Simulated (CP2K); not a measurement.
# TiF4 (SMILES [F][Ti]([F])([F])[F]): a chain of runs

Wanted: energy and forces (PBE/DZVP-MOLOPT-SR-GTH), then energy and gradient (PBE/DZVP-MOLOPT-SR-GTH), then energy and gradient (PBE/DZVP-MOLOPT-SR-GTH), then energy and gradient (PBE/DZVP-MOLOPT-SR-GTH), then energy and gradient (PBE/DZVP-MOLOPT-SR-GTH), then energy and gradient (PBE/DZVP-MOLOPT-SR-GTH) of TiF4. The setting varied is the ngrids. 

The results are computed with CP2K 2026.2.

## Step 1: The molecule

TiF4: 5 atoms, total charge 0, spin state singlet. As SMILES, `[F][Ti]([F])([F])[F]`. The shape comes from GFN2-xTB, which is rough for such elements, and wasn't checked as a minimum.

Bond lengths: F1–Ti2 1.692 Å, Ti2–F3 1.692 Å, Ti2–F4 1.692 Å, Ti2–F5 1.692 Å. Angles: F1–Ti2–F3 109.5°, F1–Ti2–F4 109.4°, F1–Ti2–F5 109.5°, F3–Ti2–F4 109.5°, F3–Ti2–F5 109.6°, F4–Ti2–F5 109.4°.

## Step 2: Energy and forces at PBE/DZVP-MOLOPT-SR-GTH (core potential, ngrids 1) (run 1)

Input file molecule.inp:

```
&FORCE_EVAL
  METHOD QUICKSTEP
  &DFT
    BASIS_SET_FILE_NAME BASIS_MOLOPT
    POTENTIAL_FILE_NAME GTH_POTENTIALS
    CHARGE 0
    MULTIPLICITY 1
    ! Quickstep
    &QS
      METHOD GPW
      EPS_DEFAULT 1.0E-10
    &END QS
    ! plane-wave cutoff in Ry
    &MGRID
      CUTOFF 400
      REL_CUTOFF 50
      NGRIDS 1
    &END MGRID
    &POISSON
      PERIODIC NONE
      POISSON_SOLVER WAVELET
    &END POISSON
    &SCF
      SCF_GUESS ATOMIC
      EPS_SCF 1.0E-06
      MAX_SCF 30
      &OT ON
        MINIMIZER DIIS
        PRECONDITIONER FULL_ALL
      &END OT
      &OUTER_SCF
        EPS_SCF 1.0E-06
        MAX_SCF 5
      &END OUTER_SCF
    &END SCF
    &XC
      &XC_FUNCTIONAL
        &GGA_X_PBE
        &END GGA_X_PBE
        &GGA_C_PBE
        &END GGA_C_PBE
      &END XC_FUNCTIONAL
    &END XC
    &PRINT
      &MOMENTS
        PERIODIC F
        REFERENCE COM
        MAX_MOMENT 1
      &END MOMENTS
      &MO_CUBES
        NLUMO 5
        NHOMO -1
        WRITE_CUBE F
      &END MO_CUBES
      &HIRSHFELD OFF
      &END HIRSHFELD
    &END PRINT
  &END DFT
  ! atoms, cell and kinds
  &SUBSYS
    &CELL
      ABC [angstrom] 9.7 9.7 9.7
      PERIODIC NONE
    &END CELL
    &COORD
      F      0.169760    -0.736430     1.514270
      Ti    -0.000150     0.000750     0.000320
      F     -1.217020     1.174440     0.077930
      F     -0.414820    -1.167790    -1.151320
      F      1.462220     0.729040    -0.441200
    &END COORD
    &TOPOLOGY
      &CENTER_COORDINATES
      &END CENTER_COORDINATES
    &END TOPOLOGY
    &KIND F
      BASIS_SET DZVP-MOLOPT-SR-GTH-q7
      POTENTIAL GTH-PBE-q7
    &END KIND
    &KIND Ti
      BASIS_SET DZVP-MOLOPT-SR-GTH-q12
      POTENTIAL GTH-PBE-q12
    &END KIND
  &END SUBSYS
  &PRINT
    &FORCES ON
    &END FORCES
  &END PRINT
&END FORCE_EVAL

&GLOBAL
  PROJECT molecule
  RUN_TYPE ENERGY_FORCE
  PRINT_LEVEL MEDIUM
&END GLOBAL
```

Command:

```bash
$ OMP_NUM_THREADS=1 cp2k.psmp -i molecule.inp > molecule.out 2>&1
```

What it wrote:

```text
CP2K| version string:                                       CP2K version 2026.2
[...]
 GLOBAL| Method name                                                        CP2K
[...]
 GLOBAL| Run type                                                   ENERGY_FORCE
[...]
 DFT| Spin restricted Kohn-Sham (RKS) calculation                            RKS
 DFT| Multiplicity                                                             1
[...]
 DFT| Charge                                                                   0
[...]
 FUNCTIONAL| GGA_X_PBE:
[...]
 FUNCTIONAL| GGA_C_PBE:
[...]
 QS| Method:                                                                 GPW
[...]
 QS| Density cutoff [a.u.]:                                                200.0
[...]
 QS| Relative density cutoff [a.u.]:                                        25.0
[...]
                             - Atoms:                                          5
[...]
                             - Spherical basis functions:                     78
[...]
 Number of electrons:                                                         40
[...]
     1 OT DIIS     0.15E+00    1.3     0.15554014      -153.0155006534 -1.53E+02
[...]
     5 OT DIIS     0.15E+00    1.0     0.00000005      -155.4296922906 -2.28E-10
  *** SCF run converged in     5 steps ***
[...]
  Overlap energy of the core charge distribution:               0.00000000002501
  Self energy of the core charge distribution:               -364.14880987744732
  Core Hamiltonian energy:                                     99.87175310464457
  Hartree energy:                                             134.89243084377873
  Exchange-correlation energy:                                -26.04506636163835
  Total energy:                                              -155.42969229063738
[...]
 ENERGY| Total FORCE_EVAL ( QS ) energy [hartree]           -155.429692290637860
[...]
```

It took 38 s on 1 thread of AMD EPYC 9R45 (Zen 5), shared host; peak memory 0.73 GiB.

## Step 3: Energy and forces at PBE/DZVP-MOLOPT-SR-GTH (core potential, ngrids 2) (run 2)

Edit molecule.inp of step 2 so:

```diff
@@ -1,3 +1,8 @@
+&GLOBAL
+  PROJECT_NAME molecule
+  RUN_TYPE ENERGY_FORCE
+  PRINT_LEVEL MEDIUM
+&END GLOBAL
 &FORCE_EVAL
-  METHOD QUICKSTEP
+  METHOD QS
   &DFT
@@ -12,3 +17,3 @@
     &END QS
-    ! plane-wave cutoff in Ry
+    ! real-space grids
     &MGRID
@@ -16,3 +21,3 @@
       REL_CUTOFF 50
-      NGRIDS 1
+      NGRIDS 2
     &END MGRID
@@ -35,2 +40,3 @@
     &END SCF
+    ! exchange and correlation
     &XC
@@ -58,3 +64,2 @@
   &END DFT
-  ! atoms, cell and kinds
   &SUBSYS
@@ -89,7 +94 @@
 &END FORCE_EVAL
-
-&GLOBAL
-  PROJECT molecule
-  RUN_TYPE ENERGY_FORCE
-  PRINT_LEVEL MEDIUM
-&END GLOBAL
```

Command:

```bash
$ OMP_NUM_THREADS=1 cp2k.psmp -i molecule.inp -o molecule.out
```

What it wrote:

```text
CP2K| version string:                                       CP2K version 2026.2
[...]
 GLOBAL| Method name                                                        CP2K
[...]
 GLOBAL| Run type                                                   ENERGY_FORCE
[...]
 DFT| Spin restricted Kohn-Sham (RKS) calculation                            RKS
 DFT| Multiplicity                                                             1
[...]
 DFT| Charge                                                                   0
[...]
 FUNCTIONAL| GGA_X_PBE:
[...]
 FUNCTIONAL| GGA_C_PBE:
[...]
 QS| Method:                                                                 GPW
[...]
 QS| Density cutoff [a.u.]:                                                200.0
[...]
 QS| Relative density cutoff [a.u.]:                                        25.0
[...]
                             - Atoms:                                          5
[...]
                             - Spherical basis functions:                     78
[...]
 Number of electrons:                                                         40
[...]
     1 OT DIIS     0.15E+00    1.4     0.15554014      -153.0155006524 -1.53E+02
[...]
     5 OT DIIS     0.15E+00    1.0     0.00000005      -155.4296922937 -2.28E-10
  *** SCF run converged in     5 steps ***
[...]
  Overlap energy of the core charge distribution:               0.00000000002501
  Self energy of the core charge distribution:               -364.14880987744732
  Core Hamiltonian energy:                                     99.87175303348803
  Hartree energy:                                             134.89243087105802
  Exchange-correlation energy:                                -26.04506632086408
  Total energy:                                              -155.42969229374032
[...]
 ENERGY| Total FORCE_EVAL ( QS ) energy [hartree]           -155.429692293740516
[...]
```

Wall time 38 s (1 thread of AMD EPYC 9R45 (Zen 5), shared host); peak memory 0.75 GiB.

Run 3 isn't shown in full; the table further down has it.

## Step 4: Energy and gradient at PBE/DZVP-MOLOPT-SR-GTH (core potential, ngrids 4) (run 4)

Input file gas.inp:

```
&FORCE_EVAL
    METHOD Quickstep
    &DFT
        BASIS_SET_FILE_NAME BASIS_MOLOPT
        POTENTIAL_FILE_NAME GTH_POTENTIALS
        # Quickstep
        &QS
            METHOD GPW
            EPS_DEFAULT 1.0E-10
        &END
        # plane-wave cutoff in Ry
        &MGRID
            CUTOFF 400
            REL_CUTOFF 50
            NGRIDS 4
        &END
        # cluster boundary conditions
        &POISSON
            PERIODIC NONE
            POISSON_SOLVER WAVELET
        &END
        &SCF
            SCF_GUESS ATOMIC
            EPS_SCF 1.0E-06
            MAX_SCF 30
            &OT
                MINIMIZER DIIS
                PRECONDITIONER FULL_ALL
            &END
            &OUTER_SCF
                EPS_SCF 1.0E-06
                MAX_SCF 5
            &END
        &END
        &XC
            &XC_FUNCTIONAL
                &GGA_X_PBE
                &END
                &GGA_C_PBE
                &END
            &END
        &END
        # extra output
        &PRINT
            &MOMENTS
                PERIODIC F
                REFERENCE COM
                MAX_MOMENT 1
            &END
            &MO_CUBES
                NLUMO 5
                NHOMO -1
                WRITE_CUBE F
            &END
            &HIRSHFELD OFF
            &END
        &END
    &END
    # atoms, cell and kinds
    &SUBSYS
        # box in angstrom
        &CELL
            ABC 9.7 9.7 9.7
            PERIODIC NONE
        &END
        &COORD
            F      0.169760    -0.736430     1.514270
            Ti    -0.000150     0.000750     0.000320
            F     -1.217020     1.174440     0.077930
            F     -0.414820    -1.167790    -1.151320
            F      1.462220     0.729040    -0.441200
        &END
        &TOPOLOGY
            &CENTER_COORDINATES
            &END
        &END
        &KIND F
            BASIS_SET DZVP-MOLOPT-SR-GTH-q7
            POTENTIAL GTH-PBE-q7
        &END
        &KIND Ti
            BASIS_SET DZVP-MOLOPT-SR-GTH-q12
            POTENTIAL GTH-PBE-q12
        &END
    &END
    # extra output
    &PRINT
        &FORCES ON
        &END
    &END
&END

&GLOBAL
    PROJECT gas
    RUN_TYPE ENERGY_FORCE
    PRINT_LEVEL MEDIUM
&END
```

Command:

```bash
$ OMP_NUM_THREADS=1 cp2k.psmp gas.inp > gas.out
```

What it wrote:

```text
CP2K| version string:                                       CP2K version 2026.2
[...]
 GLOBAL| Method name                                                        CP2K
[...]
 GLOBAL| Run type                                                   ENERGY_FORCE
[...]
 DFT| Spin restricted Kohn-Sham (RKS) calculation                            RKS
 DFT| Multiplicity                                                             1
[...]
 DFT| Charge                                                                   0
[...]
 FUNCTIONAL| GGA_X_PBE:
[...]
 FUNCTIONAL| GGA_C_PBE:
[...]
 QS| Method:                                                                 GPW
[...]
 QS| Density cutoff [a.u.]:                                                200.0
[...]
 QS| Relative density cutoff [a.u.]:                                        25.0
[...]
                             - Atoms:                                          5
[...]
                             - Spherical basis functions:                     78
[...]
 Number of electrons:                                                         40
[...]
     1 OT DIIS     0.15E+00    1.2     0.15554014      -153.0155014225 -1.53E+02
[...]
     5 OT DIIS     0.15E+00    0.9     0.00000005      -155.4296930620 -2.28E-10
  *** SCF run converged in     5 steps ***
[...]
  Overlap energy of the core charge distribution:               0.00000000002501
  Self energy of the core charge distribution:               -364.14880987744732
  Core Hamiltonian energy:                                     99.87174959618682
  Hartree energy:                                             134.89243309084497
  Exchange-correlation energy:                                -26.04506587160180
  Total energy:                                              -155.42969306199231
[...]
 ENERGY| Total FORCE_EVAL ( QS ) energy [hartree]           -155.429693061992680
[...]
```

It took 35 s on 1 thread of AMD EPYC 9R45 (Zen 5), shared host; peak memory 0.76 GiB.

Run 5 isn't shown in full; the table further down has it.

## Step 5: Energy and forces at PBE/DZVP-MOLOPT-SR-GTH (core potential, ngrids 6) (run 6)

Input file calc.inp:

```
&GLOBAL
    PROJECT_NAME calc
    RUN_TYPE ENERGY_FORCE
    PRINT_LEVEL MEDIUM
&END

&FORCE_EVAL
    METHOD QS
    &DFT
        BASIS_SET_FILE_NAME BASIS_MOLOPT
        POTENTIAL_FILE_NAME GTH_POTENTIALS
        # Quickstep
        &QS
            METHOD GPW
            EPS_DEFAULT 1.0E-10
        &END
        # real-space grids
        &MGRID
            CUTOFF 400
            REL_CUTOFF 50
            NGRIDS 6
        &END
        # cluster boundary conditions
        &POISSON
            PERIODIC NONE
            POISSON_SOLVER WAVELET
        &END
        # self-consistent field
        &SCF
            SCF_GUESS ATOMIC
            EPS_SCF 1.0E-06
            MAX_SCF 30
            &OT
                MINIMIZER DIIS
                PRECONDITIONER FULL_ALL
            &END
            &OUTER_SCF
                EPS_SCF 1.0E-06
                MAX_SCF 5
            &END
        &END
        &XC
            &XC_FUNCTIONAL
                &GGA_X_PBE
                &END
                &GGA_C_PBE
                &END
            &END
        &END
        &PRINT
            &MOMENTS
                PERIODIC F
                REFERENCE COM
                MAX_MOMENT 1
            &END
            &MO_CUBES
                NLUMO 5
                NHOMO -1
                WRITE_CUBE F
            &END
            &HIRSHFELD OFF
            &END
        &END
    &END
    &SUBSYS
        &CELL
            ABC 9.7 9.7 9.7
            PERIODIC NONE
        &END
        &COORD
            F      0.169760    -0.736430     1.514270
            Ti    -0.000150     0.000750     0.000320
            F     -1.217020     1.174440     0.077930
            F     -0.414820    -1.167790    -1.151320
            F      1.462220     0.729040    -0.441200
        &END
        &TOPOLOGY
            &CENTER_COORDINATES
            &END
        &END
        &KIND F
            BASIS_SET DZVP-MOLOPT-SR-GTH-q7
            POTENTIAL GTH-PBE-q7
        &END
        &KIND Ti
            BASIS_SET DZVP-MOLOPT-SR-GTH-q12
            POTENTIAL GTH-PBE-q12
        &END
    &END
    &PRINT
        &FORCES ON
        &END
    &END
&END
```

Command:

```bash
$ OMP_NUM_THREADS=1 cp2k.psmp -i calc.inp -o calc.out
```

What it wrote:

```text
CP2K| version string:                                       CP2K version 2026.2
[...]
 GLOBAL| Method name                                                        CP2K
[...]
 GLOBAL| Run type                                                   ENERGY_FORCE
[...]
 DFT| Spin restricted Kohn-Sham (RKS) calculation                            RKS
 DFT| Multiplicity                                                             1
[...]
 DFT| Charge                                                                   0
[...]
 FUNCTIONAL| GGA_X_PBE:
[...]
 FUNCTIONAL| GGA_C_PBE:
[...]
 QS| Method:                                                                 GPW
[...]
 QS| Density cutoff [a.u.]:                                                200.0
[...]
 QS| Relative density cutoff [a.u.]:                                        25.0
[...]
                             - Atoms:                                          5
[...]
                             - Spherical basis functions:                     78
[...]
 Number of electrons:                                                         40
[...]
     1 OT DIIS     0.15E+00    1.2     0.15554014      -153.0155014225 -1.53E+02
[...]
     5 OT DIIS     0.15E+00    1.0     0.00000005      -155.4296930620 -2.28E-10
  *** SCF run converged in     5 steps ***
[...]
  Overlap energy of the core charge distribution:               0.00000000002501
  Self energy of the core charge distribution:               -364.14880987744732
  Core Hamiltonian energy:                                     99.87174959618682
  Hartree energy:                                             134.89243309084497
  Exchange-correlation energy:                                -26.04506587160180
  Total energy:                                              -155.42969306199231
[...]
 ENERGY| Total FORCE_EVAL ( QS ) energy [hartree]           -155.429693061992680
[...]
```

Run time: 36 s. Hardware: 1 thread of AMD EPYC 9R45 (Zen 5), shared host; peak memory 0.76 GiB.

## Step 6: All runs side by side

```tsv
run	level	ngrids	energy (Eh)	dipole moment (D)	HOMO energy (eV)	LUMO energy (eV)	wall time
1	PBE/DZVP-MOLOPT-SR-GTH (core potential, ngrids 1)	1	-155.429692	0.01	-10.49	-3.46	38 s
2	PBE/DZVP-MOLOPT-SR-GTH (core potential, ngrids 2)	2	-155.429692	0.01	-10.49	-3.46	38 s
3	PBE/DZVP-MOLOPT-SR-GTH (core potential, ngrids 3)	3	-155.429693	0.01	-10.49	-3.46	37 s
4	PBE/DZVP-MOLOPT-SR-GTH (core potential, ngrids 4)	4	-155.429693	0.01	-10.49	-3.46	35 s
5	PBE/DZVP-MOLOPT-SR-GTH (core potential, ngrids 5)	5	-155.429693	0.01	-10.49	-3.46	36 s
6	PBE/DZVP-MOLOPT-SR-GTH (core potential, ngrids 6)	6	-155.429693	0.01	-10.49	-3.46	36 s
```

## Step 7: Results

| quantity | value |
| --- | --- |
| run 6, PBE/DZVP-MOLOPT-SR-GTH: total energy | -155.42969 Eh |
| run 6, PBE/DZVP-MOLOPT-SR-GTH: dipole moment | 0.01 D |
| run 6, PBE/DZVP-MOLOPT-SR-GTH: HOMO energy | -10.49 eV |
| run 6, PBE/DZVP-MOLOPT-SR-GTH: LUMO energy | -3.46 eV |
| run 6, PBE/DZVP-MOLOPT-SR-GTH: HOMO–LUMO gap | 7.02 eV |
| run 6, PBE/DZVP-MOLOPT-SR-GTH: largest force on an atom | 2.807 eV/Å |

What this shows: Of the runs within 0.1 mEh of the first, run 4 is fastest: 35 s against 38 s. The total energy agrees within 0.001 eV over the runs. All runs together took 3.7 min, the longest 38 s.
